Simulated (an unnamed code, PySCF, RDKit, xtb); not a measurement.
**C2H9AlOSi: ranking a sample of isomers**

Which of a sample of isomers of C2H9AlOSi is the most stable in the gas at 298.15 K, and what are its properties? The sample is small against all isomers, and the most stable one of this formula need not be in it. One structure proposed beforehand is put among the starts (marked given), to see whether the search confirms or beats it.

The funnel: GFN2-xTB relaxations, single points with a density functional, relaxations at B3LYP-D3(BJ)/def2-SVP, harmonic vibrations (at GFN2-xTB), and a last energy at a higher level. All values are calculated.

6 further runs of the same task are left out: 6 set aside as unsound or not needed.

## (1) Candidates

Isomers were drawn by moving bonds and hydrogen atoms under normal valences; this is a sample, not all of them. O–O, O–halogen and N–halogen bonds and N–N–N chains are not drawn. That gives 1 candidate.

| label | SMILES | spin |
| --- | --- | --- |
| c854 | [AlH2][O]CC[SiH3] | singlet |

Candidates are built by distance geometry, with a force field where one applies, in up to four conformers (letters a to d). 12 more come from a given structure, shaken or with two atoms exchanged.

## (2) Cheap relaxation of all starts

All 15 starts are relaxed the same way. One of them, c449 (given structure shaken), in full:

File start.xyz:

```xyz
14
c449
C      0.492756     0.049572    -0.166367
C     -0.203801    -0.455243    -0.042321
Al    -1.273545     2.846389    -0.508029
O     -0.335044     1.454690    -0.098187
Si     0.999744    -2.159503     0.670056
H     -1.683050     3.356387     0.504440
H     -1.383945     3.494051    -1.813204
H      0.882454     0.610365    -0.599965
H      1.055272     0.023363     1.113959
H     -0.885840    -1.071868    -1.483942
H     -0.844235    -0.673008     0.742168
H      0.126679    -2.986981    -0.336051
H      1.403804    -2.298964     1.726308
H      1.601904    -2.839691    -0.929067
```

On the command line:

```bash
xtb start.xyz --gfn 2 --opt
```

Output, shortened:

```text
* xtb version 6.7.1
[...]
          :  # basis functions                  41          :
[...]
          :  # electrons                        30          :
[...]
          :  Hamiltonian                  GFN2-xTB          :
[...]
          :  net charge                          0          :
          :  unpaired electrons                  0          :
[...]
   *** convergence criteria satisfied after 15 iterations ***
[...]
   *** GEOMETRY OPTIMIZATION CONVERGED AFTER 30 ITERATIONS ***
[...]
   *** convergence criteria satisfied after 3 iterations ***
[...]
         ::                     SUMMARY                     ::
         :::::::::::::::::::::::::::::::::::::::::::::::::::::
         :: total energy             -15.804307218891 Eh    ::
         :: gradient norm              0.000393207557 Eh/a0 ::
         :: HOMO-LUMO gap              5.005602033738 eV    ::
         ::.................................................::
         :: SCC energy               -15.963304653682 Eh    ::
         :: -> isotropic ES            0.056753519552 Eh    ::
         :: -> anisotropic ES          0.009658506355 Eh    ::
         :: -> anisotropic XC         -0.003857775542 Eh    ::
         :: -> dispersion             -0.008141604618 Eh    ::
         :: repulsion energy           0.158997434792 Eh    ::
         :: add. restraining           0.000000000000 Eh    ::
         :: total charge              -0.000000000000 e     ::
         :::::::::::::::::::::::::::::::::::::::::::::::::::::
[...]
        15        2.0000           -0.3987012             -10.8492 (HOMO)
        16                         -0.2147487              -5.8436 (LUMO)
[...]
     #   Z          covCN         q      C6AA      α(0)
     1   6 C        3.699     0.091    19.228     6.271
     2   6 C        3.699    -0.167    23.937     6.997
     3  13 Al       2.513     0.388    94.943    20.010
     4   8 O        1.586    -0.327    19.518     5.962
     5  14 Si       3.644     0.443    98.977    19.077
     6   1 H        0.884    -0.135     6.997     4.140
     7   1 H        0.884    -0.135     7.008     4.144
     8   1 H        0.924     0.027     2.625     2.533
     9   1 H        0.924     0.028     2.620     2.531
    10   1 H        0.924     0.029     2.608     2.525
    11   1 H        0.924     0.026     2.637     2.539
    12   1 H        0.918    -0.091     5.253     3.585
    13   1 H        0.918    -0.089     5.178     3.559
    14   1 H        0.918    -0.089     5.181     3.560
[...]
     #   Z sym  total        # sym  WBO       # sym  WBO       # sym  WBO
 ---------------------------------------------------------------------------
     1   6 C    3.945 --     2 C    1.021     9 H    0.974     8 H    0.974
                             4 O    0.951
     2   6 C    3.972 --     1 C    1.021    10 H    0.980    11 H    0.980
                             5 Si   0.881
     3  13 Al   3.286 --     4 O    1.417     7 H    0.900     6 H    0.900
     4   8 O    2.446 --     3 Al   1.417     1 C    0.951
     5  14 Si   3.592 --    13 H    0.902    14 H    0.902    12 H    0.899
                             2 C    0.881
     6   1 H    0.981 --     3 Al   0.900
     7   1 H    0.981 --     3 Al   0.900
     8   1 H    0.999 --     1 C    0.974
     9   1 H    0.999 --     1 C    0.974
    10   1 H    0.999 --     2 C    0.980
[...]
molecular dipole:
                 x           y           z       tot (Debye)
 q only:        0.431      -0.937       0.125
   full:        0.283      -0.527       0.072       1.532
molecular quadrupole (traceless):
[...]
          | TOTAL ENERGY              -15.804307218891 Eh   |
          | GRADIENT NORM               0.000393207557 Eh/α |
          | HOMO-LUMO GAP               5.005602033738 eV   |
           -------------------------------------------------
[...]
```

Hardware: 2 threads of Intel Xeon Platinum 8488C (Sapphire Rapids), shared host.

## (3) Distinct minima at GFN2-xTB

15 of the 15 relaxations converged; 9 ended on a minimum already found. 6 distinct structures remain:

| label | start | SMILES after | spin | energy (kcal/mol) |
| --- | --- | --- | --- | --- |
| c657 | altered | [CH3][CH2][SiH2][O][AlH2] ‡ | singlet | 0.0 |
| c854c | drawn | [AlH2][O]CC[SiH3] | singlet | 33.5 |
| c854a | given | [AlH2][O]CC[SiH3] | singlet | 34.6 |
| c168 | altered | [CH2][CH][AlH2][OH][SiH3] ‡ | singlet | 60.5 |
| c605 | altered | CC[SiH2][O][AlH2] | triplet | 94.2 |
| c542 | altered | [CH2][O][CH2][AlH2][SiH3] ‡ | singlet | 133.2 |

‡ marks the bonded skeleton alone, with all bonds drawn single: no Lewis structure was assigned that passes a check against the bond lengths.

GFN2-xTB has no spin polarisation, so it can't rank spin states and is rough for open shells.

## (4) Second filter: single points

A choice of the minima (the low ones first, few conformers of a pattern, up to a cap) and the lowest that fell apart get a single point at r2SCAN-D4/def2-SVP on the tight-binding geometry, and one at HF/STO-3G for comparison. The lowest singlets are also tried as triplets at the same geometry (label ending in t). The first, c657:

File input.yaml:

```yaml
crystal:
  periodic: [false, false, false]
  atoms:
    - {symbol: C, position_ang: [0.728850, -2.333687, 0.166800]}
    - {symbol: C, position_ang: [-0.177161, -1.124614, -0.041618]}
    - {symbol: Al, position_ang: [-1.425316, 2.977407, -0.320296]}
    - {symbol: O, position_ang: [-0.315645, 1.761775, -0.071798]}
    - {symbol: Si, position_ang: [0.748064, 0.523488, 0.166241]}
    - {symbol: H, position_ang: [-2.202232, 3.558589, 0.868227]}
    - {symbol: H, position_ang: [-1.662878, 3.519078, -1.735973]}
    - {symbol: H, position_ang: [1.794216, 0.695412, -0.846219]}
    - {symbol: H, position_ang: [1.261944, 0.694758, 1.528415]}
    - {symbol: H, position_ang: [-0.621284, -1.181207, -1.038702]}
    - {symbol: H, position_ang: [-1.009345, -1.178192, 0.664986]}
    - {symbol: H, position_ang: [0.176089, -3.263212, 0.041643]}
    - {symbol: H, position_ang: [1.156602, -2.323814, 1.166346]}
    - {symbol: H, position_ang: [1.548087, -2.325772, -0.548062]}
basis:
  gaussian:
    orbitals: def2-SVP
hamiltonian:
  xc: r2scan
  dispersion: d4
scf:
  lower_state_search: "off"
```

On the command line:

```bash
dft run input.yaml --threads 2 --pin off --max-ram 4350MiB --events-out events.jsonl --progress --plain --runs-dir runs
```

Output, shortened:

```text
Warning: RAYON_NUM_THREADS=2 ignored (pool sized by the plan → 2); use --threads N
Functional definition: r2SCAN
  name "r2SCAN"
[...]
1370 factors; their error is unknown
[...]
mean field -18732.94325947 eV, -688.4229671404 hartree, gradient 1.8e-6 eV, S^2 0.000000; 0 other end points of the search recorded, 0 dependent functions left out
reference -18732.94327390 eV, -688.4229676708 hartree; 28, 28 occupied and 95, 95 virtual orbitals, 1370 factors
Total energy: -18733.01582916 eV, -688.4256340275 hartree
Checks for a lower state left out: stability, starts, cluster_reference, orbital_swaps, neighbouring_geometries, increment
```

It took 1.7 s on 2 threads of Intel Xeon Platinum 8488C (Sapphire Rapids), shared host; peak memory 0.17 GiB.

Relative energies in kcal/mol, each column from its lowest structure that stays in one piece:

| label | SMILES | spin | GFN2-xTB | HF/STO-3G | r2SCAN-D4/def2-SVP |
| --- | --- | --- | --- | --- | --- |
| c657 | [CH3][CH2][SiH2][O][AlH2] ‡ | singlet | 0.0 | 0.0 | 0.0 |
| c854c | [AlH2][O]CC[SiH3] | singlet | 33.5 | 30.6 | 41.3 |
| c854a | [AlH2][O]CC[SiH3] | singlet | 34.6 | 29.9 | 42.5 |
| c168 | [CH2][CH][AlH2][OH][SiH3] ‡ | singlet | 60.5 | 54.3 | 57.4 |
| c657t | [CH3][CH2][SiH2][O][AlH2] ‡ | triplet | – | – | 113.9 |
| c854ct | [AlH2][O]CC[SiH3] | triplet | – | – | 153.0 |

‡ marks the bonded skeleton alone, with all bonds drawn single: no Lewis structure was assigned that passes a check against the bond lengths.

## (5) Refinement at B3LYP-D3(BJ)/def2-SVP

3 candidates are relaxed at B3LYP-D3(BJ)/def2-SVP (chosen among the lowest in one piece). The first, c657:

Edit input.yaml of step 4 so:

```diff
@@ -21,5 +21,7 @@
 hamiltonian:
-  xc: r2scan
-  dispersion: d4
+  xc: {name: B3LYP}
+  dispersion: d3bj
 scf:
-  lower_state_search: "off"
+  lower_state_search: off
+relax:
+  f_tol: 0.006
```

On the command line:

```bash
dft run input.yaml --threads 2 --pin off --max-ram 4350MiB --events-out events.jsonl --progress --plain --runs-dir runs
```

Output, shortened:

```text
Warning: RAYON_NUM_THREADS=2 ignored (pool sized by the plan → 2); use --threads N
[...]
Functional definition: B3LYP
  name "B3LYP"
[...]
1301 factors; integrals over basis functions are off by at most 4.9e-4 eV
[...]
mean field -18738.24315019 eV, -688.6177345322 hartree, gradient 2.4e-6 eV, S^2 0.000000; 0 other end points of the search recorded, 0 dependent functions left out
[...]
reference -18738.24346674 eV, -688.6177461651 hartree; 28, 28 occupied and 95, 95 virtual orbitals, 1301 factors
relax step   1: F+E_penalty+E_count = -18738.74117154 eV  Δ(F+E_penalty+E_count) = +0.000e0 eV  max|allowed force component| = 1.012e0 eV/Å  Δτ_max = 0.0000 Å  (14 SCF iters, accepted)
[...]
relax step   7: F+E_penalty+E_count = -18738.88495483 eV  Δ(F+E_penalty+E_count) = -1.359e-4 eV  max|allowed force component| = 1.514e-2 eV/Å  Δτ_max = 0.0219 Å  (20 SCF iters, accepted)
[...]
Atom 5 at    -2.222516     3.632321     0.924702 Å, force    -0.000488     0.000883     0.000344 eV/Å
Atom 6 at    -1.660457     3.589615    -1.800523 Å, force    -0.000386     0.000819    -0.000490 eV/Å
Atom 7 at     1.810131     0.624572    -0.832129 Å, force     0.000681     0.000421     0.000950 eV/Å
Atom 8 at     1.277137     0.625179     1.528290 Å, force     0.000641    -0.000011    -0.000554 eV/Å
Atom 9 at    -0.627064    -1.170268    -1.046060 Å, force    -0.000714     0.000585     0.001482 eV/Å
Atom 10 at    -1.015508    -1.169635     0.675531 Å, force    -0.000122    -0.000590    -0.001580 eV/Å
Atom 11 at     0.218997    -3.298287     0.050370 Å, force     0.000002    -0.000981     0.000004 eV/Å
Atom 12 at     1.197796    -2.341453     1.180404 Å, force    -0.000227     0.000848     0.000737 eV/Å
Atom 13 at     1.588309    -2.342358    -0.551056 Å, force    -0.000333     0.001633    -0.000964 eV/Å
Dipole moment:    -0.082885    -0.109180    -0.018577 e Å
Checks for a lower state left out: stability, starts, cluster_reference, orbital_swaps, neighbouring_geometries, increment
```

It took 18 s on 2 threads of Intel Xeon Platinum 8488C (Sapphire Rapids), shared host; peak memory 0.27 GiB.

Energy change by step (eV): 0.0000, -0.1320, -0.1428, -0.1435, -0.1435, -0.1436, -0.1438, -0.1438.

After the run. Bond lengths: C1–C2 1.535 Å, Al3–O4 1.699 Å, C2–Si5 1.883 Å, O4–Si5 1.656 Å, Al3–H6 1.579 Å, Al3–H7 1.579 Å, Si5–H8 1.495 Å, Si5–H9 1.495 Å, C2–H10 1.105 Å, C2–H11 1.105 Å, C1–H12 1.102 Å, C1–H13 1.103 Å, C1–H14 1.103 Å. Some angles: C1–C2–Si5 113.6°, Al3–O4–Si5 179.3°, C2–Si5–O4 110.4°, C1–C2–H10 110.5°, C1–C2–H11 110.5°, Si5–C2–H10 108.0°, Si5–C2–H11 107.9°, C2–C1–H12 111.8°, C2–C1–H13 111.5°, C2–C1–H14 111.6°.

## (6) After refinement

| label | spin | r2SCAN-D4/def2-SVP (kcal/mol) | B3LYP-D3(BJ)/def2-SVP, relaxed (kcal/mol) | time |
| --- | --- | --- | --- | --- |
| c657 | singlet | 0.0 | 0.0 | 18 s |
| c854c | singlet | 41.3 | 39.2 | 50 s |
| c854a | singlet | 42.5 | 42.5 | 26 s |

c657: Bond lengths: C1–C2 1.535 Å, Al3–O4 1.699 Å, C2–Si5 1.883 Å, O4–Si5 1.656 Å, Al3–H6 1.579 Å, Al3–H7 1.579 Å, Si5–H8 1.495 Å, Si5–H9 1.495 Å, C2–H10 1.105 Å, C2–H11 1.105 Å, C1–H12 1.102 Å, C1–H13 1.103 Å, C1–H14 1.103 Å. Some angles: C1–C2–Si5 113.6°, Al3–O4–Si5 179.3°, C2–Si5–O4 110.4°, C1–C2–H10 110.5°, C1–C2–H11 110.5°, Si5–C2–H10 108.0°, Si5–C2–H11 107.9°, C2–C1–H12 111.8°, C2–C1–H13 111.5°, C2–C1–H14 111.6°.

c854c: Bond lengths: C1–C2 1.539 Å, C1–O4 1.399 Å, Al3–O4 1.722 Å, C2–Si5 1.888 Å, Al3–H6 1.586 Å, Al3–H7 1.577 Å, C1–H8 1.107 Å, C1–H9 1.106 Å, C2–H10 1.105 Å, C2–H11 1.104 Å, Si5–H12 1.518 Å, Si5–H13 1.487 Å, Si5–H14 1.489 Å. Some angles: C1–C2–Si5 111.5°, C2–C1–O4 112.0°, C1–O4–Al3 136.2°, C1–C2–H10 110.8°, C1–C2–H11 111.1°, Si5–C2–H10 107.2°, Si5–C2–H11 109.6°, C2–C1–H8 109.7°, C2–C1–H9 109.1°, O4–C1–H8 110.7°.

c854a: Bond lengths: C1–C2 1.529 Å, C1–O4 1.388 Å, Al3–O4 1.678 Å, C2–Si5 1.894 Å, Al3–H6 1.581 Å, Al3–H7 1.581 Å, C1–H8 1.108 Å, C1–H9 1.108 Å, C2–H10 1.104 Å, C2–H11 1.104 Å, Si5–H12 1.492 Å, Si5–H13 1.493 Å, Si5–H14 1.493 Å. Some angles: C1–C2–Si5 114.8°, C2–C1–O4 111.9°, C1–O4–Al3 178.2°, C1–C2–H10 109.3°, C1–C2–H11 109.3°, Si5–C2–H10 108.3°, Si5–C2–H11 108.3°, C2–C1–H8 109.4°, C2–C1–H9 109.4°, O4–C1–H8 109.6°.

## (7) Are they minima? Harmonic frequencies

The lowest few in one piece go on as finalists. In this search the thermal terms come from GFN2-xTB at its own nearest minimum. The first, c657:

File start.xyz:

```xyz
14
c657
C      0.754743    -2.342901     0.170709
C     -0.173547    -1.138803    -0.039132
Al    -1.461646     3.048172    -0.330126
O     -0.378624     1.761787    -0.086834
Si     0.692237     0.522068     0.155844
H     -2.222516     3.632321     0.924702
H     -1.660457     3.589615    -1.800523
H      1.810131     0.624572    -0.832129
H      1.277137     0.625179     1.528290
H     -0.627064    -1.170268    -1.046060
H     -1.015508    -1.169635     0.675531
H      0.218997    -3.298287     0.050370
H      1.197796    -2.341453     1.180404
H      1.588309    -2.342358    -0.551056
```

On the command line:

```bash
xtb start.xyz --gfn 2 --ohess tight
```

Output, shortened:

```text
* xtb version 6.7.1
[...]
          :  # basis functions                  41          :
[...]
          :  # electrons                        30          :
[...]
          :  Hamiltonian                  GFN2-xTB          :
[...]
          :  net charge                          0          :
          :  unpaired electrons                  0          :
[...]
   *** convergence criteria satisfied after 13 iterations ***
[...]
   *** GEOMETRY OPTIMIZATION CONVERGED AFTER 6 ITERATIONS ***
[...]
   *** convergence criteria satisfied after 3 iterations ***
[...]
         ::                     SUMMARY                     ::
         :::::::::::::::::::::::::::::::::::::::::::::::::::::
         :: total energy             -15.859519293563 Eh    ::
         :: gradient norm              0.000592055525 Eh/a0 ::
         :: HOMO-LUMO gap              4.768382335063 eV    ::
         ::.................................................::
         :: SCC energy               -16.027845789815 Eh    ::
         :: -> isotropic ES            0.064309775586 Eh    ::
         :: -> anisotropic ES          0.008495226208 Eh    ::
         :: -> anisotropic XC         -0.005237366645 Eh    ::
         :: -> dispersion             -0.007924206469 Eh    ::
         :: repulsion energy           0.168326496252 Eh    ::
         :: add. restraining           0.000000000000 Eh    ::
         :: total charge              -0.000000000000 e     ::
         :::::::::::::::::::::::::::::::::::::::::::::::::::::
[...]
        15        2.0000           -0.3965680             -10.7912 (HOMO)
        16                         -0.2213332              -6.0228 (LUMO)
[...]
molecular dipole:
                 x           y           z       tot (Debye)
 q only:        0.457      -0.359       0.103
   full:        0.168      -0.460       0.039       1.249
molecular quadrupole (traceless):
[...]
          | TOTAL ENERGY              -15.859519293566 Eh   |
          | TOTAL ENTHALPY            -15.752151243912 Eh   |
          | TOTAL FREE ENERGY         -15.794017389524 Eh   |
          | GRADIENT NORM               0.000592012539 Eh/α |
[...]
```

## (8) Zero-point energy and free-energy terms

As xtb prints them, at 298.15 K, with its own treatment of low modes:

| label | SMILES | spin | lowest mode (cm⁻¹) | zero-point (kcal/mol) | G − E (kcal/mol) |
| --- | --- | --- | --- | --- | --- |
| c657 | [CH3][CH2][SiH2][O][AlH2] ‡ | singlet | 22i | 61.6 | 41.1 |
| c854c | [AlH2][O]CC[SiH3] | singlet | 61 | 59.8 | 39.0 |
| c854a | [AlH2][O]CC[SiH3] | singlet | 5i | 60.0 | 38.4 |

‡ marks the bonded skeleton alone, with all bonds drawn single: no Lewis structure was assigned that passes a check against the bond lengths.

c657, c854a keep an imaginary mode, a small one that points to a nearly free motion; the harmonic terms are rough for it.

## (9) The final energy

Each finalist gets a single point at CCSD(T)/def2-SVP + MP2/def2-TZVPP - MP2/def2-SVP.

c657, CCSD(T)/def2-SVP:

File input.yaml:

```yaml
crystal:
  periodic: [false, false, false]
  atoms:
    - {symbol: C, position_ang: [0.754743, -2.342901, 0.170709]}
    - {symbol: C, position_ang: [-0.173547, -1.138803, -0.039132]}
    - {symbol: Al, position_ang: [-1.461646, 3.048172, -0.330126]}
    - {symbol: O, position_ang: [-0.378624, 1.761787, -0.086834]}
    - {symbol: Si, position_ang: [0.692237, 0.522068, 0.155844]}
    - {symbol: H, position_ang: [-2.222516, 3.632321, 0.924702]}
    - {symbol: H, position_ang: [-1.660457, 3.589615, -1.800523]}
    - {symbol: H, position_ang: [1.810131, 0.624572, -0.832129]}
    - {symbol: H, position_ang: [1.277137, 0.625179, 1.528290]}
    - {symbol: H, position_ang: [-0.627064, -1.170268, -1.046060]}
    - {symbol: H, position_ang: [-1.015508, -1.169635, 0.675531]}
    - {symbol: H, position_ang: [0.218997, -3.298287, 0.050370]}
    - {symbol: H, position_ang: [1.197796, -2.341453, 1.180404]}
    - {symbol: H, position_ang: [1.588309, -2.342358, -0.551056]}
basis:
  gaussian:
    orbitals: def2-SVP
correlation:
  method: ccsd_t
  frozen_orbitals: {O: 1, C: 1, H: 0, Si: 5, Al: 5}
```

On the command line:

```bash
dft run input.yaml --threads 2 --pin off --max-ram 4350MiB --events-out events.jsonl --progress --plain --runs-dir runs
```

Output, shortened:

```text
Warning: RAYON_NUM_THREADS=2 ignored (pool sized by the plan → 2); use --threads N
Functional definition: HF
  name "HF"
[...]
1210 factors; integrals over basis functions are off by at most 1.4e-3 eV
[...]
mean field -18680.77323653 eV, -686.5057541597 hartree, gradient 1.4e-6 eV, S^2 0.000000; 0 other end points of the search recorded, 0 dependent functions left out
13 core orbitals not correlated: weight in the atoms' cores, before any rotation towards them, 1.000 or more for the frozen orbitals, at most 0.000 for the correlated occupied ones
reference -18680.77323653 eV, -686.5057541597 hartree; 15, 15 occupied and 95, 95 virtual orbitals, 1210 factors
second order -17.31898289 eV of doubles, -0.00000000 eV of singles
cycle   1  -18.39319559 eV  change    -1.1e0 eV  update   1.0e-1
[...]
cycle   9  -19.05647143 eV  change   -7.3e-6 eV  update   1.8e-5
perturbative correction -0.47193180 eV, -0.0173431739 hartree
Total energy: -18700.30163977 eV, -687.2234097418 hartree
```

It took 9.3 s on 2 threads of Intel Xeon Platinum 8488C (Sapphire Rapids), shared host; peak memory 0.67 GiB.

## (10) c657 at MP2/def2-TZVPP

Edit input.yaml of step 9 so:

```diff
@@ -19,5 +19,6 @@
   gaussian:
-    orbitals: def2-SVP
+    orbitals: def2-TZVPP
+total_charge: 0
 correlation:
-  method: ccsd_t
+  method: mp2
   frozen_orbitals: {O: 1, C: 1, H: 0, Si: 5, Al: 5}
```

On the command line:

```bash
dft run input.yaml --threads 2 --pin off --max-ram 4350MiB --events-out events.jsonl --progress --plain --runs-dir runs
```

Output:

```text
Warning: RAYON_NUM_THREADS=2 ignored (pool sized by the plan → 2); use --threads N
Functional definition: HF
  name "HF"
  exchange = exact_x
  correlation = 0
1747 factors; integrals over basis functions are off by at most 1.2e-3 eV
mean field evaluation 1: about -18685.4178 eV, gradient 4.9e1 eV
mean field evaluation 2: about -18685.6503 eV, gradient 4.9e1 eV
mean field evaluation 4: about -18690.8448 eV, gradient 5.0e0 eV
mean field evaluation 8: about -18690.9377 eV, gradient 2.4e-1 eV
mean field evaluation 16: about -18690.9384 eV, gradient 1.1e-6 eV
mean field -18690.93840585 eV, -686.8793172419 hartree, gradient 1.1e-6 eV, S^2 0.000000; 0 other end points of the search recorded, 0 dependent functions left out
13 core orbitals not correlated: weight in the atoms' cores, before any rotation towards them, 1.000 or more for the frozen orbitals, at most 0.000 for the correlated occupied ones
reference -18690.93840585 eV, -686.8793172419 hartree; 15, 15 occupied and 275, 275 virtual orbitals, 1747 factors
second order -21.63296550 eV of doubles, -0.00000000 eV of singles
Total energy: -18712.57137135 eV, -687.6743140607 hartree
```

Wall time 6.9 s (2 threads of Intel Xeon Platinum 8488C (Sapphire Rapids), shared host); peak memory 0.85 GiB.

[end of part 1 of 2]
